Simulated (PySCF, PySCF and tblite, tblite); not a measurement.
# C₇H₈FN: conformers and averaged spectra

Which conformers does C₇H₈FN (`NCc1ccc(F)cc1`) populate, and what do their averaged NMR parameters look like?

Programs: PySCF 2.14.0 with density-fitted response routines of our own, and tblite 0.8.0. All values are computed, except where a source is named. Atoms count from 0 throughout.

## 1. The molecule as given

17 atoms, charge 0, multiplicity 1; geometry from: MMFF94s geometry.

Bonds of the start (Å): C1–C2 1.52, C1–H11 1.10, C1–H12 1.08, C2–C3 1.41, C2–C8 1.40, C3–C4 1.40, C3–H13 1.08, C4–C5 1.38, C4–H14 1.10, C5–C7 1.38, C5–F6 1.35, C7–C8 1.40, C7–H15 1.09, C8–H16 1.08, N0–C1 1.45, N0–H10 1.01, N0–H9 1.02.

## 2. GFN2-xTB relaxation, conformer 1

What the job is given:

```
{"job": {"xc": "GFN2-xTB", "basis": "xTB", "kind": "relax"}, "charge": 0, "multiplicity": 1}
N     -2.638500    -0.143000     0.585900
C     -1.811100    -0.604900    -0.516700
C     -0.354600    -0.231700    -0.285800
C      0.124400     1.009400    -0.767200
C      1.453200     1.362800    -0.527900
C      2.287100     0.502000     0.159400
F      3.567900     0.855500     0.373000
C      1.832500    -0.710200     0.647200
C      0.502600    -1.083300     0.422200
H     -2.546900     0.868900     0.676000
H     -2.296200    -0.526300     1.460100
H     -1.900900    -1.700900    -0.597900
H     -2.171900    -0.189400    -1.443500
H     -0.524400     1.680700    -1.304200
H      1.837000     2.320300    -0.896400
H      2.496000    -1.368800     1.199800
H      0.136800    -2.029200     0.806100
```

Started as:

```bash
$ OMP_NUM_THREADS=1 python ens_run.py task.json out
```

This one command runs the whole study; its stages follow in the order run.

Log:

```text
step      E/eV     max force
  0    -726.43329    1.343
  1    -726.47293    0.498
  2    -726.48335    0.309
  3    -726.49254    0.153
  4    -726.49464    0.089
  5    -726.49580    0.075
  6    -726.49656    0.086
  7    -726.49739    0.078
  8    -726.49782    0.060
  9    -726.49809    0.040
 10    -726.49809    0.040
 11    -726.49822    0.032
 12    -726.49869    0.044
 13    -726.49879    0.040
 14    -726.49906    0.037
 15    -726.49928    0.042
 16    -726.49947    0.036
 17    -726.49964    0.040
 18    -726.49980    0.027
 19    -726.49994    0.025
 20    -726.50002    0.018
 21    -726.50005    0.015
 22    -726.50007    0.012
 23    -726.50009    0.009
 24    -726.50010    0.009
 25    -726.50012    0.007
 26    -726.50013    0.007
 27    -726.50013    0.008
 28    -726.50014    0.006
 29    -726.50015    0.006
 30    -726.50015    0.004
```

Gain 0.067 eV; displacement 0.03 Å root mean square.

**GFN2-xTB relaxation, conformer 2**

What the job is given:

```
{"job": {"xc": "GFN2-xTB", "basis": "xTB", "kind": "relax"}, "charge": 0, "multiplicity": 1}
N     -2.556800    -0.328100     0.649500
C     -1.806200    -0.046300    -0.569500
C     -0.311000    -0.020400    -0.274300
C      0.410000     1.180400    -0.432200
C      1.781200     1.193400    -0.155700
C      2.418000     0.030400     0.241900
F      3.739600     0.059000     0.490700
C      1.725400    -1.151800     0.402600
C      0.353500    -1.184000     0.139000
H     -2.353600     0.387000     1.349600
H     -3.561500    -0.238700     0.444000
H     -2.010100    -0.825100    -1.309200
H     -2.136200     0.905000    -0.975700
H     -0.078700     2.087900    -0.743400
H      2.350600     2.119400    -0.272300
H      2.235000    -2.051600     0.734500
H     -0.206300    -2.104300     0.270600
```

Log:

```text
step      E/eV     max force
  0    -726.35187    1.295
  1    -726.39141    0.481
  2    -726.40357    0.347
  3    -726.41719    0.239
  4    -726.42154    0.166
  5    -726.42497    0.146
  6    -726.42768    0.124
  7    -726.43040    0.112
  8    -726.43158    0.068
  9    -726.43208    0.057
 10    -726.43244    0.064
 11    -726.43280    0.047
 12    -726.43310    0.048
 13    -726.43338    0.039
 14    -726.43338    0.039
 15    -726.43353    0.033
 16    -726.43396    0.031
 17    -726.43406    0.043
 18    -726.43436    0.049
 19    -726.43468    0.061
 20    -726.43500    0.052
 21    -726.43533    0.041
 22    -726.43567    0.040
 23    -726.43598    0.041
 24    -726.43622    0.045
 25    -726.43641    0.043
 26    -726.43660    0.038
 27    -726.43679    0.038
 28    -726.43696    0.026
 29    -726.43706    0.022
 30    -726.43712    0.021
 31    -726.43716    0.019
 32    -726.43720    0.018
 33    -726.43724    0.022
 34    -726.43730    0.023
 35    -726.43736    0.025
 36    -726.43745    0.030
 37    -726.43756    0.032
 38    -726.43770    0.030
 39    -726.43781    0.021
 40    -726.43789    0.017
 41    -726.43793    0.015
 42    -726.43797    0.016
 43    -726.43799    0.012
 44    -726.43801    0.014
 45    -726.43804    0.017
 46    -726.43809    0.022
 47    -726.43815    0.024
 48    -726.43822    0.018
 49    -726.43827    0.018
 50    -726.43833    0.021
 51    -726.43842    0.025
 52    -726.43857    0.040
 53    -726.43877    0.047
 54    -726.43904    0.048
 55    -726.43938    0.060
 56    -726.43988    0.080
 57    -726.44052    0.069
 58    -726.44103    0.059
 59    -726.44149    0.051
 60    -726.44206    0.094
 61    -726.44275    0.081
 62    -726.44329    0.117
 63    -726.44399    0.046
 64    -726.44441    0.037
 65    -726.44488    0.065
 66    -726.44529    0.057
 67    -726.44552    0.039
 68    -726.44561    0.035
 69    -726.44574    0.023
 70    -726.44582    0.024
 71    -726.44592    0.023
 72    -726.44599    0.023
 73    -726.44616    0.030
 74    -726.44634    0.039
 75    -726.44653    0.042
 76    -726.44668    0.038
 77    -726.44685    0.036
 78    -726.44709    0.045
 79    -726.44748    0.053
 80    -726.44802    0.059
 81    -726.44850    0.053
 82    -726.44873    0.063
 83    -726.44901    0.022
 84    -726.44908    0.019
 85    -726.44915    0.018
 86    -726.44921    0.020
 87    -726.44927    0.013
 88    -726.44932    0.014
 89    -726.44935    0.013
 90    -726.44938    0.013
 91    -726.44941    0.010
 92    -726.44942    0.008
 93    -726.44943    0.007
 94    -726.44944    0.005
 95    -726.44944    0.004
 96    -726.44945    0.003
```

The energy fell by 0.098 eV, and the atoms moved 0.32 Å (root mean square).

## 3. DFT optimisation, start 1: PBE0-D3(BJ)/def2-SVP

What the job is given:

```
{"job": {"kind": "geom", "xc": "PBE0", "basis": "def2-SVP", "d3": "d3bj", "grid": 1, "maxiter": 40}, "charge": 0, "multiplicity": 1}
N     -2.643734    -0.139739     0.591170
C     -1.791166    -0.601863    -0.497942
C     -0.338299    -0.234277    -0.309220
C      0.145383     0.985641    -0.768303
C      1.455300     1.364118    -0.536539
C      2.278419     0.505245     0.168101
F      3.560015     0.864993     0.397432
C      1.826924    -0.712184     0.643182
C      0.513795    -1.072456     0.400966
H     -2.584094     0.870088     0.675266
H     -2.331257    -0.538349     1.470862
H     -1.900304    -1.687702    -0.560591
H     -2.174267    -0.162135    -1.422458
H     -0.509313     1.645123    -1.319755
H      1.841344     2.305725    -0.893851
H      2.497076    -1.358200     1.188081
H      0.147180    -2.021999     0.763690
```

Log:

```text
step      E/eV     max force
  0    -11574.91374   1.0098
  1    -11574.96078   0.2068
  2    -11574.96218   0.0166
```

Run time: 38 s. Hardware: 1 thread of Arm Neoverse V1, shared host; peak memory 0.66 GiB.

The energy fell by 0.048 eV, and the atoms moved 0.03 Å (root mean square).

## 4. DFT optimisation, start 2: PBE0-D3(BJ)/def2-SVP

What the job is given:

```
{"job": {"kind": "geom", "xc": "PBE0", "basis": "def2-SVP", "d3": "d3bj", "grid": 1, "maxiter": 40}, "charge": 0, "multiplicity": 1}
N     -2.514594    -0.643966     0.497751
C     -1.797699     0.125271    -0.508537
C     -0.314233     0.098090    -0.246222
C      0.483057     1.192718    -0.554020
C      1.847477     1.161656    -0.326507
C      2.402306     0.020176     0.220502
F      3.734004    -0.016421     0.450505
C      1.633256    -1.083742     0.540007
C      0.272726    -1.037085     0.299798
H     -2.379238    -0.230970     1.414774
H     -3.508512    -0.645952     0.298540
H     -1.991964    -0.349027    -1.478267
H     -2.132043     1.174600    -0.581737
H      0.036402     2.080514    -0.977933
H      2.476673     2.005202    -0.562833
H      2.100109    -1.957993     0.965547
H     -0.354723    -1.881041     0.538722
```

Log:

```text
step      E/eV     max force
  0    -11574.94799   1.0268
  1    -11574.99031   0.2743
  2    -11574.99073   0.1557
  3    -11574.99292   0.0432
  4    -11574.99306   0.0838
  5    -11574.99326   0.0419
  6    -11574.99335   0.0073
```

Wall time 89 s (1 thread of Arm Neoverse V1, shared host); peak memory 0.65 GiB.

The energy fell by 0.045 eV, and the atoms moved 0.07 Å (root mean square).

## 5. Shieldings, conformer 1: WP04/pcSseg-1 in chloroform

What the job is given:

```
{"job": {"xc": "WP04", "basis": "pcSseg-1", "solvent": "chloroform", "kind": "nmr", "pop": true}, "charge": 0, "multiplicity": 1}
N     -2.692204    -0.149322     0.584137
C     -1.805225    -0.594200    -0.477567
C     -0.348769    -0.230371    -0.297544
C      0.150633     0.991160    -0.764914
C      1.471955     1.369732    -0.539041
C      2.303771     0.509054     0.166739
F      3.570497     0.861163     0.387279
C      1.846078    -0.713896     0.641810
C      0.521271    -1.072787     0.404825
H     -2.627642     0.862729     0.684371
H     -2.379122    -0.530913     1.475733
H     -1.898575    -1.688632    -0.569453
H     -2.170195    -0.176212    -1.430064
H     -0.507564     1.661907    -1.325769
H      1.869692     2.318212    -0.905317
H      2.531752    -1.368104     1.183902
H      0.156649    -2.037492     0.770961
```

Log:

```text
coarse grid: 14712 points
cycle   1  E = -435.5053391257  dE =  1.243e+00  |g| = 9.190e-01  |ddm| = 4.060e+00
cycle   2  E = -435.3811598672  dE =  1.242e-01  |g| = 1.243e+00  |ddm| = 1.757e+00
cycle   3  E = -435.6604178537  dE = -2.793e-01  |g| = 1.726e-01  |ddm| = 1.063e+00
cycle   4  E = -435.6671491710  dE = -6.731e-03  |g| = 5.238e-02  |ddm| = 1.815e-01
cycle   5  E = -435.6677296665  dE = -5.805e-04  |g| = 2.394e-02  |ddm| = 6.062e-02
cycle   6  E = -435.6678759083  dE = -1.462e-04  |g| = 4.265e-03  |ddm| = 2.624e-02
cycle   7  E = -435.6678801956  dE = -4.287e-06  |g| = 1.169e-03  |ddm| = 4.886e-03
final grid: 144032 points
cycle   8  E = -435.7521458133  dE = -6.164e-05  |g| = 1.035e-02  |ddm| = 5.218e-02
cycle   9  E = -435.7521236654  dE =  2.215e-05  |g| = 1.524e-02  |ddm| = 2.181e-02
cycle  10  E = -435.7521690358  dE = -4.537e-05  |g| = 1.607e-03  |ddm| = 1.343e-02
cycle  11  E = -435.7521695353  dE = -4.995e-07  |g| = 2.845e-04  |ddm| = 1.546e-03
cycle  12  E = -435.7521695446  dE = -9.235e-09  |g| = 1.999e-04  |ddm| = 3.882e-04
cycle  13  E = -435.7521695548  dE = -1.020e-08  |g| = 3.619e-05  |ddm| = 2.031e-04
cycle  14  E = -435.7521695551  dE = -2.943e-10  |g| = 1.451e-05  |ddm| = 3.936e-05
converged SCF energy = -435.7521695551

GIAO shielding tensors (ppm)
atom      isotropic    diamagn.    paramagn.     s11        s22        s33       span
  0 N      197.094     318.728    -121.634    173.496    198.504    219.282     45.786
  1 C      121.129     244.578    -123.449    103.343    120.603    139.442     36.099
  2 C       23.572     262.851    -239.280    -66.797    -22.913    160.425    227.222
  3 C       37.076     255.251    -218.174    -64.237     24.358    151.109    215.345
  4 C       51.124     257.486    -206.361    -34.632     34.047    153.958    188.590
  5 C        2.227     258.574    -256.346    -83.934     18.925     71.692    155.626
  6 F      301.201     482.094    -180.892    229.520    309.208    364.876    135.355
  7 C       51.121     257.494    -206.373    -34.652     34.066    153.948    188.600
  8 C       37.066     255.248    -218.181    -64.228     24.385    151.041    215.269
  9 H       30.764      32.924      -2.160     24.717     29.542     38.032     13.314
 10 H       30.761      32.920      -2.159     24.717     29.535     38.030     13.312
 11 H       28.086      29.778      -1.691     24.051     27.999     32.209      8.159
 12 H       28.081      29.764      -1.683     24.047     27.988     32.208      8.160
 13 H       24.367      33.911      -9.544     20.813     23.719     28.568      7.756
 14 H       24.539      29.707      -5.168     21.025     25.065     27.527      6.502
 15 H       24.539      29.711      -5.172     21.025     25.063     27.528      6.503
 16 H       24.368      33.917      -9.549     20.814     23.722     28.569      7.755
```

Run time: 29 s. Hardware: 1 thread of Arm Neoverse V1, shared host; peak memory 1.1 GiB.

In short: HOMO -7.91 eV, LUMO -2.58 eV; dipole 0.69 D.

## 6. Single-point energy, conformer 1: CAM-B3LYP/def2-SVPD in chloroform

The job, as its differences from that of step 5:

```diff
@@ -1,2 +1,2 @@
-{"job": {"xc": "WP04", "basis": "pcSseg-1", "solvent": "chloroform", "kind": "nmr", "pop": true}, "charge": 0, "multiplicity": 1}
+{"job": {"xc": "CAM-B3LYP", "basis": "def2-SVPD", "solvent": "chloroform", "kind": "sp"}, "charge": 0, "multiplicity": 1}
 N     -2.692204    -0.149322     0.584137
```

Log:

```text
coarse grid: 14712 points
cycle   1  E = -425.5307596966  dE =  1.590e+00  |g| = 5.177e-01  |ddm| = 1.087e+01
cycle   2  E = -425.5372881563  dE = -6.528e-03  |g| = 5.464e-01  |ddm| = 2.926e+00
cycle   3  E = -425.5900844685  dE = -5.280e-02  |g| = 6.033e-02  |ddm| = 1.299e+00
cycle   4  E = -425.5907204964  dE = -6.360e-04  |g| = 2.794e-02  |ddm| = 2.133e-01
cycle   5  E = -425.5908872334  dE = -1.667e-04  |g| = 7.933e-03  |ddm| = 1.161e-01
cycle   6  E = -425.5909005409  dE = -1.331e-05  |g| = 1.768e-03  |ddm| = 2.477e-02
cycle   7  E = -425.5909013855  dE = -8.446e-07  |g| = 4.567e-04  |ddm| = 1.279e-02
final grid: 144032 points
cycle   8  E = -425.6650511218  dE = -4.000e-05  |g| = 4.230e-03  |ddm| = 1.926e-01
cycle   9  E = -425.6650509839  dE =  1.379e-07  |g| = 4.733e-03  |ddm| = 2.610e-02
cycle  10  E = -425.6650551022  dE = -4.118e-06  |g| = 4.677e-04  |ddm| = 9.176e-03
cycle  11  E = -425.6650551409  dE = -3.866e-08  |g| = 1.542e-04  |ddm| = 1.390e-03
cycle  12  E = -425.6650551465  dE = -5.552e-09  |g| = 3.557e-05  |ddm| = 7.539e-04
cycle  13  E = -425.6650551467  dE = -2.916e-10  |g| = 1.203e-05  |ddm| = 1.061e-04
converged SCF energy = -425.6650551467
```

Wall time 24 s (1 thread of Arm Neoverse V1, shared host); peak memory 1.1 GiB.

In short: HOMO -8.11 eV, LUMO 0.52 eV; dipole 0.41 D.

## 7. Shieldings, conformer 2: WP04/pcSseg-1 in chloroform

What the job is given:

```
{"job": {"xc": "WP04", "basis": "pcSseg-1", "solvent": "chloroform", "kind": "nmr", "pop": false}, "charge": 0, "multiplicity": 1}
N     -2.545138    -0.677328     0.463475
C     -1.807049     0.144553    -0.471225
C     -0.320396     0.109683    -0.208571
C      0.492098     1.195147    -0.551239
C      1.871067     1.154384    -0.358240
C      2.436381     0.011502     0.193567
F      3.756057    -0.037512     0.383793
C      1.655720    -1.078870     0.557124
C      0.279502    -1.022701     0.352253
H     -2.511476    -0.273533     1.397760
H     -3.524480    -0.738150     0.198250
H     -1.989038    -0.256516    -1.485255
H     -2.126677     1.207447    -0.511326
H      0.039020     2.095074    -0.977359
H      2.513154     1.996902    -0.621616
H      2.135016    -1.956624     0.994970
H     -0.360757    -1.861427     0.633729
```

Log:

```text
coarse grid: 14712 points
cycle   1  E = -435.5033497294  dE =  1.255e+00  |g| = 9.222e-01  |ddm| = 4.096e+00
cycle   2  E = -435.3757000061  dE =  1.276e-01  |g| = 1.250e+00  |ddm| = 1.848e+00
cycle   3  E = -435.6594211113  dE = -2.837e-01  |g| = 1.715e-01  |ddm| = 1.152e+00
cycle   4  E = -435.6660150339  dE = -6.594e-03  |g| = 5.495e-02  |ddm| = 1.838e-01
cycle   5  E = -435.6666853642  dE = -6.703e-04  |g| = 2.307e-02  |ddm| = 6.277e-02
cycle   6  E = -435.6668202172  dE = -1.349e-04  |g| = 3.963e-03  |ddm| = 2.580e-02
cycle   7  E = -435.6668237277  dE = -3.511e-06  |g| = 1.448e-03  |ddm| = 4.958e-03
final grid: 144032 points
cycle   8  E = -435.7509699162  dE = -5.744e-05  |g| = 1.099e-02  |ddm| = 5.842e-02
cycle   9  E = -435.7509435035  dE =  2.641e-05  |g| = 1.631e-02  |ddm| = 2.360e-02
cycle  10  E = -435.7509957174  dE = -5.221e-05  |g| = 1.544e-03  |ddm| = 1.451e-02
cycle  11  E = -435.7509961841  dE = -4.667e-07  |g| = 2.934e-04  |ddm| = 1.513e-03
cycle  12  E = -435.7509961946  dE = -1.048e-08  |g| = 2.004e-04  |ddm| = 4.056e-04
cycle  13  E = -435.7509962051  dE = -1.042e-08  |g| = 3.676e-05  |ddm| = 2.072e-04
cycle  14  E = -435.7509962053  dE = -2.775e-10  |g| = 1.612e-05  |ddm| = 4.316e-05
converged SCF energy = -435.7509962053

GIAO shielding tensors (ppm)
atom      isotropic    diamagn.    paramagn.     s11        s22        s33       span
  0 N      216.414     316.104     -99.689    180.127    228.866    240.250     60.123
  1 C      122.548     245.049    -122.501    102.662    122.762    142.221     39.560
  2 C       26.595     260.972    -234.377    -68.845     -6.205    154.835    223.680
  3 C       38.863     253.819    -214.956    -62.900     27.900    151.589    214.490
  4 C       52.324     257.137    -204.813    -33.408     36.295    154.085    187.493
  5 C        2.332     258.476    -256.144    -82.519     18.973     70.541    153.060
  6 F      302.065     481.990    -179.924    231.704    312.167    362.325    130.621
  7 C       51.750     257.287    -205.537    -34.188     35.296    154.141    188.329
  8 C       38.358     253.325    -214.967    -67.725     17.093    165.705    233.430
  9 H       30.831      31.609      -0.778     24.937     28.992     38.564     13.627
 10 H       30.290      27.478       2.812     23.418     26.980     40.472     17.054
 11 H       27.795      29.194      -1.399     23.887     27.546     31.953      8.066
 12 H       27.619      30.637      -3.018     21.556     28.258     33.044     11.488
 13 H       24.471      33.104      -8.632     20.782     24.129     28.503      7.722
 14 H       24.612      29.077      -4.465     21.050     25.218     27.569      6.519
 15 H       24.515      29.575      -5.060     20.895     25.030     27.620      6.725
 16 H       23.519      33.356      -9.838     18.989     22.192     29.374     10.385
```

Wall time 26 s (1 thread of Arm Neoverse V1, shared host); peak memory 1.1 GiB.

In short: HOMO -7.92 eV, LUMO -2.49 eV; dipole 3.57 D.

## 8. Single-point energy, conformer 2: CAM-B3LYP/def2-SVPD in chloroform

The job, as its differences from that of step 7:

```diff
@@ -1,2 +1,2 @@
-{"job": {"xc": "WP04", "basis": "pcSseg-1", "solvent": "chloroform", "kind": "nmr", "pop": false}, "charge": 0, "multiplicity": 1}
+{"job": {"xc": "CAM-B3LYP", "basis": "def2-SVPD", "solvent": "chloroform", "kind": "sp"}, "charge": 0, "multiplicity": 1}
 N     -2.545138    -0.677328     0.463475
```

Log:

```text
coarse grid: 14712 points
cycle   1  E = -425.5310199821  dE =  1.605e+00  |g| = 5.186e-01  |ddm| = 1.110e+01
cycle   2  E = -425.5366809223  dE = -5.661e-03  |g| = 5.488e-01  |ddm| = 2.580e+00
cycle   3  E = -425.5902638448  dE = -5.358e-02  |g| = 5.967e-02  |ddm| = 1.144e+00
cycle   4  E = -425.5908769524  dE = -6.131e-04  |g| = 2.894e-02  |ddm| = 2.208e-01
cycle   5  E = -425.5910593227  dE = -1.824e-04  |g| = 7.374e-03  |ddm| = 1.038e-01
cycle   6  E = -425.5910707459  dE = -1.142e-05  |g| = 1.681e-03  |ddm| = 2.439e-02
cycle   7  E = -425.5910714814  dE = -7.355e-07  |g| = 4.011e-04  |ddm| = 1.233e-02
final grid: 144032 points
cycle   8  E = -425.6649654077  dE = -3.877e-05  |g| = 4.108e-03  |ddm| = 1.790e-01
cycle   9  E = -425.6649653875  dE =  2.018e-08  |g| = 4.513e-03  |ddm| = 2.322e-02
cycle  10  E = -425.6649692645  dE = -3.877e-06  |g| = 4.605e-04  |ddm| = 8.402e-03
cycle  11  E = -425.6649693010  dE = -3.653e-08  |g| = 1.556e-04  |ddm| = 1.550e-03
cycle  12  E = -425.6649693062  dE = -5.245e-09  |g| = 3.923e-05  |ddm| = 6.484e-04
cycle  13  E = -425.6649693066  dE = -3.336e-10  |g| = 1.185e-05  |ddm| = 1.176e-04
converged SCF energy = -425.6649693066
```

It took 23 s on 1 thread of Arm Neoverse V1, shared host; peak memory 1.1 GiB.

In short: HOMO -8.02 eV, LUMO 0.61 eV; dipole 3.47 D.

(Continued in part 2 of 2.)
